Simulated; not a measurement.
# KZn5Ir: one candidate structure, part 2 of 3

Aim: relax KZn5Ir from this start, ZnPd5Se type (P4/mmm, No. 123), and see where it ends.

DFT PBE, scalar-relativistic, plane waves, PAW. Earlier steps stand in the parts before.

**3. Coarse relaxation**

File input.yaml:

```yaml
crystal:
  lattice:
    - [4.0643536406, 0.0, 0.0]
    - [0.0, 4.0643536406, 0.0]
    - [0.0, 0.0, 7.1384341254]
  atoms:
    - { symbol: K, position: [0.5, 0.5, 0.0] }
    - { symbol: Zn, position: [0.5, 0.0, 0.7262] }
    - { symbol: Zn, position: [0.0, 0.5, 0.7262] }
    - { symbol: Zn, position: [0.5, 0.0, 0.2738] }
    - { symbol: Zn, position: [0.0, 0.5, 0.2738] }
    - { symbol: Zn, position: [0.0, 0.0, 0.0] }
    - { symbol: Ir, position: [0.0, 0.0, 0.5] }
basis:
  ecutwfc: 420
kpoints:
  mp_grid: { grid: [4, 4, 4] }
hamiltonian:
  xc: pbe
scf:
  occupations: { method: gaussian, width: 0.1 }
  lower_state_search: "off"
output:
  forces: true
  stress: true
  eigenvalues: true
relax:
  adjacent_minimum: "off"
  f_tol: 0.04
  max_steps: 70
  cell: { stress_tol: 0.4 }
```

The run is started by

```
dft run input.yaml --threads 1 --pin off --max-ram 2560MiB --backend cpu --events-out ev --progress --plain --runs-dir out
```

The log of the run:

```text
Warning: RAYON_NUM_THREADS=1 ignored (pool sized by the plan → 1); use --threads N
Engine: dft, aarch64-unknown-linux-gnu
Pseudopotentials: kind: paw
Pseudopotential: K, paw, valence charge 9, recommended cutoff 420 eV (normal), K.paw
Pseudopotential: Zn, paw, valence charge 12, recommended cutoff 420 eV (normal), Zn.paw
Pseudopotential: Ir, paw, valence charge 17, recommended cutoff 420 eV (normal), Ir.paw
Functional definition: PBE
  parameter kappa = 0.804
  parameter beta = 0.06672455060314922
  exchange = pbe_x(kappa = kappa, mu = beta*pi^2/3)
  correlation = pbe_c(beta = beta)
Crystal: 7 atoms, lattice volume = 117.920 Å³
Basis set: ecut = 420 eV, 2311 PW (Γ), exchange–correlation on 60×60×96 points (8 copies of the dense FFT grid, shifted against one another)
Bands: 52, of which v1, the nominal top of the filled ones, is band 43 counted from 1 (42 counted from 0)
Symmetry: 16 space group operations
Space group: P4/mmm (ITA 123), of the structure as read, at distance tolerance 4.9e-5 Å
k-points: 18 of 64
Non-local potential: K, projectors of the file, l = 0: 3, l = 1: 2, l = 2: 2
Non-local potential: Zn, projectors of the file, l = 0: 2, l = 1: 2, l = 2: 3, l = 3: 1
Non-local potential: Ir, projectors of the file, l = 0: 3, l = 1: 2, l = 2: 2, l = 3: 1
PAW form: soft (Blöchl's): semilocal exchange-correlation on the pseudo side does not see the compensation charge
PAW one-centre angular grid: K, 110 points (default); XC on 64 Gauss nodes
PAW one-centre angular grid: Zn, 590 points (default); XC on 64 Gauss nodes
PAW one-centre angular grid: Ir, 590 points (default); XC on 64 Gauss nodes
Initial density: superposition of atomic densities (neutral atoms: chi_scale 0, normalization atom), corrected by the library's trained network
Initial wavefunctions: pseudopotential atomic-orbital guess
Functional: x = pbe(κ = 0.804, μ = 0.2195149727645171), c = pbe(β = 0.06672455060314922)
SCF iter   1: F=—  HF=-30065.146036 eV  |F-HF|=—  |Δ(HF+E_count)|=         —  Δρ=5.91e-3  dr2=3.51e-2  ethr=1.77e-3  ⟨swp⟩=9.1  Hψ=3951  notcnv=0  defer=1
preconditioner: auto → LDOS  [insulator: Δε(μ)=0.155 eV  Ē_g=10.011 eV  σ=0.100 eV  W_gap=0.71  n_scr=36 (ndim 8)  ℏωp=29.8 eV  f_vac=0.012  D(μ)=1.27/eV (n_scr^D=2)  ε∞_Penn≈9.9  β→1.0]
SCF iter   2: F=—  HF=-30065.146944 eV  |F-HF|=—  |Δ(HF+E_count)|=   9.08e-4  Δρ=4.49e-3  dr2=3.47e-2  ethr=4.08e-5  ⟨swp⟩=2.0  Hψ=1959  notcnv=0  defer=41
SCF iter   3: F=—  HF=-30065.138639 eV  |F-HF|=—  |Δ(HF+E_count)|=   8.30e-3  Δρ=2.42e-3  dr2=7.25e-3  ethr=4.04e-5  ⟨swp⟩=2.0  Hψ=1738  notcnv=0  defer=41
SCF iter   4: F=—  HF=-30065.136586 eV  |F-HF|=—  |Δ(HF+E_count)|=   2.05e-3  Δρ=2.81e-4  dr2=1.96e-4  ethr=8.43e-6  ⟨swp⟩=2.0  Hψ=1554  notcnv=0  defer=33
SCF iter   5: F=—  HF=-30065.136554 eV  |F-HF|=—  |Δ(HF+E_count)|=   3.21e-5  Δρ=1.64e-4  dr2=1.92e-5  ethr=2.28e-7  ⟨swp⟩=2.0  Hψ=1712  notcnv=0  defer=5
SCF iter   6: F=—  HF=-30065.136551 eV  |F-HF|=—  |Δ(HF+E_count)|=   2.74e-6  Δρ=2.65e-5  dr2=1.58e-6  ethr=2.24e-8  ⟨swp⟩=2.1  Hψ=1520  notcnv=0  defer=5
SCF iter   7: F=-30065.136551 eV  HF=-30065.136551 eV  |F-HF|=4.22e-8  |Δ(HF+E_count)|=   1.37e-7  Δρ=9.24e-6  dr2=6.15e-8  ethr=1.16e-10  ⟨swp⟩=7.8  Hψ=4160  notcnv=0
SCF 1 converged in 7 iterations: F = -30065.136551 eV  dr2 = 6.15e-8
relax step   1: F+E_penalty+E_count = -30065.13655121 eV  Δ(F+E_penalty+E_count) = +0.000e0 eV  max|allowed force component| = 1.508e0 eV/Å  Δτ_max = 0.0000 Å  P = +10.214 GPa  Ω = 117.920 Å³  (7 SCF iters, dr2 threshold 1.00e-7 eV, accepted)
Crystal: 7 atoms, lattice volume = 130.029 Å³
Basis set: ecut = 420 eV, 2527 PW (Γ), exchange–correlation on 60×60×96 points (8 copies of the dense FFT grid, shifted against one another)
Initial density: handed on by an earlier stage of this run
Initial wavefunctions: those handed on with the density
iter 1 solved again at ethr=1.00e-3 eV; its pass at ethr=3.10e-3 eV (dr2=8.61e-1 eV) is discarded
SCF iter   1: F=—  HF=-30066.666230 eV  |F-HF|=—  |Δ(HF+E_count)|=         —  Δρ=1.53e-2  dr2=8.61e-1  ethr=1.00e-3  ⟨swp⟩=1.1  Hψ=5349  notcnv=0
preconditioner: auto → LDOS  [insulator: Δε(μ)=0.181 eV  Ē_g=9.849 eV  σ=0.100 eV  W_gap=0.79  n_scr=36 (ndim 8)  ℏωp=28.4 eV  f_vac=0.010  D(μ)=0.99/eV (n_scr^D=2)  ε∞_Penn≈9.3  β→1.0]
SCF iter   2: F=—  HF=-30066.758812 eV  |F-HF|=—  |Δ(HF+E_count)|=   9.26e-2  Δρ=2.18e-2  dr2=1.25e0  ethr=1.00e-3  ⟨swp⟩=3.9  Hψ=1915  notcnv=0
SCF iter   3: F=—  HF=-30066.555369 eV  |F-HF|=—  |Δ(HF+E_count)|=   2.03e-1  Δρ=5.95e-3  dr2=1.13e-1  ethr=1.00e-3  ⟨swp⟩=3.4  Hψ=1737  notcnv=0  defer=54
SCF iter   4: F=—  HF=-30066.540283 eV  |F-HF|=—  |Δ(HF+E_count)|=   1.51e-2  Δρ=1.80e-3  dr2=4.34e-3  ethr=1.31e-4  ⟨swp⟩=2.0  Hψ=1067  notcnv=0  defer=54
SCF iter   5: F=—  HF=-30066.539543 eV  |F-HF|=—  |Δ(HF+E_count)|=   7.40e-4  Δρ=2.67e-4  dr2=6.60e-5  ethr=5.05e-6  ⟨swp⟩=2.0  Hψ=1527  notcnv=0  defer=54
SCF iter   6: F=—  HF=-30066.539521 eV  |F-HF|=—  |Δ(HF+E_count)|=   2.19e-5  Δρ=1.38e-4  dr2=2.77e-5  ethr=7.68e-8  ⟨swp⟩=2.0  Hψ=1799  notcnv=0  defer=54
SCF iter   7: F=—  HF=-30066.539518 eV  |F-HF|=—  |Δ(HF+E_count)|=   2.84e-6  Δρ=4.73e-5  dr2=2.24e-6  ethr=3.22e-8  ⟨swp⟩=2.0  Hψ=1498  notcnv=0  defer=54
SCF iter   8: F=-30066.539517 eV  HF=-30066.539518 eV  |F-HF|=7.63e-7  |Δ(HF+E_count)|=   3.98e-7  Δρ=2.82e-5  dr2=6.46e-7  ethr=8.14e-10  ⟨swp⟩=11.3  Hψ=5007  notcnv=0
the search or the solves at the SCF's close seem to have found levels that the self-consistency loop had missed (the run counts 1). By its estimate they hold under 1e-12 electrons; where the run keeps them, the occupations were computed again with them
SCF 2 converged in 8 iterations: F = -30066.539517 eV  dr2 = 6.46e-7
relax step   2: F+E_penalty+E_count = -30066.53951719 eV  Δ(F+E_penalty+E_count) = -1.403e0 eV  max|allowed force component| = 7.759e-1 eV/Å  Δτ_max = 0.1718 Å  P = +3.860 GPa  Ω = 130.029 Å³  energy of the carried Pulay correction = -5.830e-3 eV  (8 SCF iters, dr2 threshold 7.00e-7 eV, accepted)
Crystal: 7 atoms, lattice volume = 139.471 Å³
Basis set: ecut = 420 eV, 2737 PW (Γ), exchange–correlation on 60×60×96 points (8 copies of the dense FFT grid, shifted against one another)
iter 1 solved again at ethr=4.78e-4 eV; its pass at ethr=3.10e-3 eV (dr2=4.11e-1 eV) is discarded
SCF iter   1: F=—  HF=-30067.033848 eV  |F-HF|=—  |Δ(HF+E_count)|=         —  Δρ=1.02e-2  dr2=4.03e-1  ethr=4.78e-4  ⟨swp⟩=1.2  Hψ=5374  notcnv=0
preconditioner: auto → Kerker (q_TF=auto, 2.517 Å⁻¹)  [metal: Δε(μ)=0.049 eV  Ē_g=9.676 eV  σ=0.100 eV  W_gap=0.27  n_scr=36 (ndim 8)  ℏωp=27.4 eV  f_vac=0.008  D(μ)=2.57/eV (n_scr^D=16)]
SCF iter   2: F=—  HF=-30067.000650 eV  |F-HF|=—  |Δ(HF+E_count)|=   3.32e-2  Δρ=5.27e-3  dr2=1.73e-1  ethr=4.68e-4  ⟨swp⟩=1.0  Hψ=936  notcnv=0
SCF iter   3: F=—  HF=-30066.986870 eV  |F-HF|=—  |Δ(HF+E_count)|=   1.38e-2  Δρ=2.79e-3  dr2=1.95e-2  ethr=2.01e-4  ⟨swp⟩=2.9  Hψ=1687  notcnv=0
SCF iter   4: F=—  HF=-30066.979817 eV  |F-HF|=—  |Δ(HF+E_count)|=   7.05e-3  Δρ=1.47e-3  dr2=5.53e-3  ethr=2.27e-5  ⟨swp⟩=2.0  Hψ=1549  notcnv=0
SCF iter   5: F=—  HF=-30066.978606 eV  |F-HF|=—  |Δ(HF+E_count)|=   1.21e-3  Δρ=5.83e-4  dr2=1.02e-3  ethr=6.43e-6  ⟨swp⟩=3.0  Hψ=1690  notcnv=0
SCF iter   6: F=—  HF=-30066.978499 eV  |F-HF|=—  |Δ(HF+E_count)|=   1.07e-4  Δρ=1.92e-4  dr2=1.17e-4  ethr=1.19e-6  ⟨swp⟩=2.0  Hψ=995  notcnv=0
SCF iter   7: F=—  HF=-30066.978435 eV  |F-HF|=—  |Δ(HF+E_count)|=   6.44e-5  Δρ=8.99e-5  dr2=1.85e-5  ethr=1.36e-7  ⟨swp⟩=2.0  Hψ=1565  notcnv=0
SCF iter   8: F=—  HF=-30066.978432 eV  |F-HF|=—  |Δ(HF+E_count)|=   2.26e-6  Δρ=7.37e-5  dr2=6.05e-6  ethr=2.15e-8  ⟨swp⟩=2.0  Hψ=1523  notcnv=0
SCF iter   9: F=—  HF=-30066.978430 eV  |F-HF|=—  |Δ(HF+E_count)|=   2.90e-6  Δρ=2.24e-5  dr2=7.52e-7  ethr=7.04e-9  ⟨swp⟩=2.9  Hψ=1564  notcnv=0
SCF iter  10: F=-30066.978430 eV  HF=-30066.978430 eV  |F-HF|=3.02e-8  |Δ(HF+E_count)|=   1.47e-7  Δρ=5.84e-6  dr2=7.87e-8  ethr=8.14e-10  ⟨swp⟩=9.9  Hψ=4289  notcnv=0
SCF 3 converged in 10 iterations: F = -30066.978430 eV  dr2 = 7.87e-8
relax step   3: F+E_penalty+E_count = -30066.97842971 eV  Δ(F+E_penalty+E_count) = -4.389e-1 eV  max|allowed force component| = 1.271e-1 eV/Å  Δτ_max = 0.1779 Å  P = +2.776 GPa  Ω = 139.471 Å³  energy of the carried Pulay correction = -9.997e-3 eV  (10 SCF iters, dr2 threshold 7.00e-7 eV, accepted)
[... 14 lines left out ...]
relax step   4: F+E_penalty+E_count = -30067.06005534 eV  Δ(F+E_penalty+E_count) = -8.163e-2 eV  max|allowed force component| = 5.247e-2 eV/Å  Δτ_max = 0.0217 Å  P = +0.438 GPa  Ω = 146.562 Å³  energy of the carried Pulay correction = -1.293e-2 eV  (9 SCF iters, dr2 threshold 7.00e-7 eV, accepted)
[... 13 lines left out ...]
relax step   5: F+E_penalty+E_count = -30067.10310841 eV  Δ(F+E_penalty+E_count) = -4.305e-2 eV  max|allowed force component| = 7.415e-2 eV/Å  Δτ_max = 0.0459 Å  P = -0.492 GPa  Ω = 152.702 Å³  energy of the carried Pulay correction = -1.535e-2 eV  (8 SCF iters, dr2 threshold 7.00e-7 eV, accepted)
[... 11 lines left out ...]
relax step   6: F+E_penalty+E_count = -30067.10709978 eV  Δ(F+E_penalty+E_count) = -3.991e-3 eV  max|allowed force component| = 4.318e-2 eV/Å  Δτ_max = 0.0271 Å  P = +0.022 GPa  Ω = 153.481 Å³  energy of the carried Pulay correction = -1.565e-2 eV  (6 SCF iters, dr2 threshold 7.00e-7 eV, accepted)
[... 12 lines left out ...]
relax step   7: F+E_penalty+E_count = -30067.10956687 eV  Δ(F+E_penalty+E_count) = -2.467e-3 eV  max|allowed force component| = 3.089e-3 eV/Å  Δτ_max = 0.0114 Å  P = +0.008 GPa  Ω = 152.662 Å³  energy of the carried Pulay correction = -1.534e-2 eV  (7 SCF iters, dr2 threshold 1.17e-7 eV, accepted)
[... 13 lines left out ...]
relax step   8: F+E_penalty+E_count = -30067.14414540 eV  Δ(F+E_penalty+E_count) = -3.458e-2 eV  max|allowed force component| = 8.344e-3 eV/Å  Δτ_max = 0.0000 Å  P = +0.369 GPa  Ω = 152.662 Å³  stress off target by 4.32e-1 GPa  SCF on the basis re-selected at this cell (its energy is not comparable with the rows above)  (8 SCF iters)
[... 12 lines left out ...]
relax step   9: F+E_penalty+E_count = -30067.14664053 eV  Δ(F+E_penalty+E_count) = -2.495e-3 eV  max|allowed force component| = 4.616e-3 eV/Å  Δτ_max = 0.0113 Å  P = +0.077 GPa  Ω = 154.487 Å³  energy of the carried Pulay correction = -6.842e-4 eV  (6 SCF iters, dr2 threshold 4.67e-7 eV, accepted)
iter 1 solved again at ethr=1.85e-7 eV; its pass at ethr=3.10e-3 eV (dr2=1.59e-4 eV) is discarded
SCF iter   1: F=—  HF=-30067.146076 eV  |F-HF|=—  |Δ(HF+E_count)|=         —  Δρ=2.58e-4  dr2=2.76e-6  ethr=1.85e-7  ⟨swp⟩=3.0  Hψ=6304  notcnv=0
preconditioner: auto → Resta (q_TF=auto, 2.475 Å⁻¹)  ε∞=8.9  [insulator: Δε(μ)=0.130 eV  Ē_g=9.273 eV  σ=0.100 eV  W_gap=0.64  n_scr=38 (ndim 8)  ℏωp=26.0 eV  f_vac=0.007  D(μ)=1.48/eV (n_scr^D=2)  ε∞_Penn≈8.9]
SCF iter   2: F=—  HF=-30067.146974 eV  |F-HF|=—  |Δ(HF+E_count)|=   8.98e-4  Δρ=1.32e-4  dr2=1.10e-6  ethr=3.20e-9  ⟨swp⟩=2.0  Hψ=1605  notcnv=0
SCF iter   3: F=—  HF=-30067.147271 eV  |F-HF|=—  |Δ(HF+E_count)|=   2.97e-4  Δρ=3.37e-5  dr2=1.20e-7  ethr=1.28e-9  ⟨swp⟩=2.0  Hψ=1596  notcnv=0
SCF iter   4: F=—  HF=-30067.147291 eV  |F-HF|=—  |Δ(HF+E_count)|=   1.96e-5  Δρ=2.55e-6  dr2=1.09e-8  ethr=1.40e-10  ⟨swp⟩=2.0  Hψ=1593  notcnv=0
iter 5 did not close the SCF: its close was put off for the readings that it lacked (scf_convergence_deferred on its scf_iter line)
SCF iter   5: F=-30067.147291 eV  HF=-30067.147291 eV  |F-HF|=5.09e-11  |Δ(HF+E_count)|=   3.76e-8  Δρ=1.04e-6  dr2=3.12e-9  ethr=1.27e-11  ⟨swp⟩=2.1  Hψ=1528  notcnv=0
SCF iter   6: F=-30067.147291 eV  HF=-30067.147291 eV  |F-HF|=2.55e-11  |Δ(HF+E_count)|=  2.55e-10  Δρ=7.27e-7  dr2=7.14e-10  ethr=3.63e-12  ⟨swp⟩=2.9  Hψ=3567  notcnv=0
SCF 10 converged in 6 iterations: F = -30067.147291 eV  dr2 = 7.14e-10
relax step  10: F+E_penalty+E_count = -30067.14729058 eV  Δ(F+E_penalty+E_count) = -6.501e-4 eV  max|allowed force component| = 4.743e-3 eV/Å  Δτ_max = 0.0000 Å  P = +0.072 GPa  Ω = 154.487 Å³  stress off target by 1.29e-1 GPa  SCF on the basis re-selected at this cell (its energy is not comparable with the rows above)  (6 SCF iters)
basis re-selected at this cell: Δ(F+E_penalty+E_count) = -6.501e-4 eV, ΔP = -0.005 GPa vs the last step (what re-selecting the basis moved, of the pressure what is left beyond the Pulay correction that the steps carried, after the strain that the cell walked since its last selection, with what the two solves' SCF thresholds leave and, on support functions, any second-order correction that the steps lacked; it is no measure of the basis error at this ecutwfc). This SCF's stress stands 1.29e-1 GPa from its target on what of the cell is left free (relax.cell.stress_tol is 4.00e-1 GPa) and its largest allowed force component is 4.74e-3 eV/Å (relax.f_tol is 4.00e-2 eV/Å): within both
SCF converged after 6 iterations
Free energy (F): -30067.147291 eV
Harris-Foulkes:  -30067.147291 eV  (|F-HF|=2.55e-11)
Internal energy: -30067.139876 eV  (E = F + TS)
E sigma→0 (E₀):  -30067.143583 eV
Entropy (-TS):   -0.007415 eV (-1.059 meV/atom)
Fermi energy:    8.146532 eV
--- Per-component energies (eV) ---
  E_band       = -334.693773
  E_kinetic    = 1528.380843
  E_local      = -12780.520013  (includes V_loc(G=0)·N_el)
  E_nonlocal   = 3146.462565
  E_hartree    = 5359.712106
  E_xc         = -1085.907893
  E_vxc        = -719.645261  (∫ρ·V_xc dr)
  E_paw        = -19134.641665  (= ΣΔE_a)
  E_vpaw       = -2228.796967  (= ΣTr[D̂ρ^β])
  E_aug_tail   = -0.001760  (compensation charges beyond the density's cutoff)
  E_ewald      = -7100.624059
  E_smearing   = -0.007415  (= −TS)
  E_closure    = 0.000000  (closes the sum)
  Σ components = -30067.147291   (vs F -30067.147291, Δ=0.00e0)
--- Forces (eV/Å), atoms counted from 1 ---
  atom   1  K      0.00000000     0.00000000     0.00000000
  atom   2  Zn    -0.00000000     0.00000000    -0.00474323
  atom   3  Zn     0.00000000    -0.00000000    -0.00474323
  atom   4  Zn     0.00000000    -0.00000000     0.00474323
  atom   5  Zn    -0.00000000     0.00000000     0.00474323
  atom   6  Zn     0.00000000    -0.00000000     0.00000000
  atom   7  Ir     0.00000000    -0.00000000     0.00000000
  max |Σ_I F_I| component: 4.16e-17 eV/Å
--- Stress (GPa, compression-positive) ---
        0.043496      -0.000000       0.000000
       -0.000000       0.043496      -0.000000
        0.000000      -0.000000       0.129169
  P = ⅓ Tr σ = 0.0721 GPa (0.721 kbar)
--- Band table (eV; the first three rows and the last of 18) ---
  k-point 0: bands = ["-83.4374", "-40.3717", "-40.3475", "-40.3475", "-22.6753", "-6.2774", "-6.2047", "-6.2047", "-0.1483", "0.6610", "0.6815", "0.7456", "0.8774", "0.8774", "0.9415", "0.9457", "0.9788", "1.0410", "1.0845", "1.0845", "1.0992", "1.0992", "1.1836", "1.2007", "1.2337", "1.2871", "1.2871", "1.2932", "1.3186", "1.3343", "1.3343", "1.4591", "1.4594", "1.4813", "3.5071", "3.5342", "4.0045", "5.4461", "5.4461", "6.4612", "6.5364", "8.4017", "8.4017", "9.6034", "9.6626", "9.9297", "11.1397", "11.8139", "11.8139", "12.2767", "12.2767", "12.5807"]
  k-point 1: bands = ["-83.4374", "-40.3717", "-40.3475", "-40.3475", "-22.6753", "-6.2780", "-6.2047", "-6.2047", "-0.0963", "0.6656", "0.6900", "0.7466", "0.8677", "0.8677", "0.9439", "0.9542", "0.9652", "1.0351", "1.0798", "1.0798", "1.1234", "1.1234", "1.1691", "1.2014", "1.2303", "1.2902", "1.2902", "1.2988", "1.3204", "1.3221", "1.3221", "1.4591", "1.4666", "1.4813", "2.6765", "4.0049", "4.5980", "5.4399", "5.4399", "6.3754", "6.5364", "8.4307", "8.4307", "8.9121", "9.2636", "10.3782", "11.3960", "11.3960", "11.7698", "12.7705", "12.9901", "12.9901"]
  k-point 2: bands = ["-83.4374", "-40.3717", "-40.3475", "-40.3475", "-22.6753", "-6.2786", "-6.2047", "-6.2047", "-0.0390", "0.6702", "0.6987", "0.7476", "0.8591", "0.8591", "0.9421", "0.9499", "0.9707", "1.0287", "1.0774", "1.0774", "1.1463", "1.1463", "1.1537", "1.2022", "1.2284", "1.2983", "1.2983", "1.3026", "1.3026", "1.3039", "1.3217", "1.4591", "1.4734", "1.4813", "2.3387", "4.0053", "5.3569", "5.4337", "5.4337", "6.1243", "6.5364", "8.3513", "8.4606", "8.4606", "9.0958", "10.6535", "11.1851", "11.1851", "12.3803", "12.6478", "13.1936", "13.9899"]
  k-point 17: bands = ["-83.4374", "-40.3711", "-40.3487", "-40.3487", "-22.6671", "-6.2946", "-6.2946", "-6.2492", "0.5351", "0.7406", "0.7732", "0.7732", "0.8187", "0.8229", "0.8229", "0.9586", "0.9586", "1.1043", "1.1185", "1.1371", "1.1426", "1.1426", "1.1767", "1.1767", "1.2298", "1.2395", "1.2872", "1.2872", "1.3189", "1.3284", "1.3702", "1.4376", "1.4376", "4.1696", "4.1904", "4.1904", "4.7096", "4.7096", "4.7884", "4.8796", "6.3228", "6.6436", "7.9449", "7.9449", "8.0758", "8.9361", "9.0986", "9.4659", "9.4659", "11.5178", "11.9495", "11.9495"]
--- Relaxed structure (8 steps of the walk, 8 accepted, 2 SCFs on fresh bases) ---
  F+E_penalty+E_count = -30067.14729058 eV   max|allowed force component| = 4.743e-3 eV/Å   (the final SCF, on the basis selected at the relaxed cell)
  cell:  # Å, volume = 154.4869 Å³
    - [4.405633695930801, -4.26999254002677e-33, -3.551678949656538e-33]
    - [5.187841403770842e-34, 4.405633695930801, 2.394388340201927e-34]
    - [-4.2053799931759676e-33, 4.2053878546439835e-34, 7.959300943684296]
  atoms:
    - { symbol: K, position: [0.49999999999999994, 0.49999999999999994, 1.3886386570044764e-19] }
    - { symbol: Zn, position: [0.49999999999999994, 1.917673978859454e-33, 0.6639454963083488] }
    - { symbol: Zn, position: [-3.2576909845749126e-33, 0.49999999999999994, 0.6639454963083488] }
    - { symbol: Zn, position: [0.49999999999999994, 1.5385868984147676e-33, 0.33605450369165124] }
    - { symbol: Zn, position: [-1.6939578966887557e-33, 0.49999999999999994, 0.33605450369165124] }
    - { symbol: Zn, position: [5.8337345256978527e-33, -1.8946685547532275e-33, 1.3886386570044634e-19] }
    - { symbol: Ir, position: [-4.66141184351347e-33, 2.3254517318963904e-33, 0.5] }
```

It took 2.9 min on 1 thread of Arm Neoverse N1, shared host; peak memory 0.46 GiB.

Relaxation path:

| step | energy from step 1 (eV/cell) | largest force component (eV/Å) | pressure (GPa) | volume (Å³) |
| --- | --- | --- | --- | --- |
| 1 | 0.0000 | 1.5077 | 10.21 | 117.92 |
| 2 | -1.4030 | 0.7759 | 3.86 | 130.03 |
| 3 | -1.8419 | 0.1271 | 2.78 | 139.47 |
| 4 | -1.9235 | 0.0525 | 0.44 | 146.56 |
| 5 | -1.9666 | 0.0742 | -0.49 | 152.70 |
| 6 | -1.9705 | 0.0432 | 0.02 | 153.48 |
| 7 | -1.9730 | 0.0031 | 0.01 | 152.66 |
| 8 | -2.0076 | 0.0083 | 0.37 | 152.66 |
| 9 | -2.0101 | 0.0046 | 0.08 | 154.49 |
| 10 | -2.0107 | 0.0047 | 0.07 | 154.49 |

Step 1 is the start. Steps 8, 10 each repeat the geometry before them on a plane-wave basis chosen anew, so the energy can jump there without any move.

|  | before | after | change |
| --- | --- | --- | --- |
| a (Å) | 4.064 | 4.406 | +8.4 % |
| b (Å) | 4.064 | 4.406 | +8.4 % |
| c (Å) | 7.138 | 7.959 | +11.5 % |
| volume (Å³/atom) | 16.85 | 22.07 | +31.0 % |
| shortest distance (Å) | 2.596 | 2.560 | -1.4 % |
| space group (0.01 Å) | P4/mmm | P4/mmm | same |

The run keeps the 16 symmetry operations of the start, so it could not have lowered the symmetry.

(Part 2 of 3 ends here.)
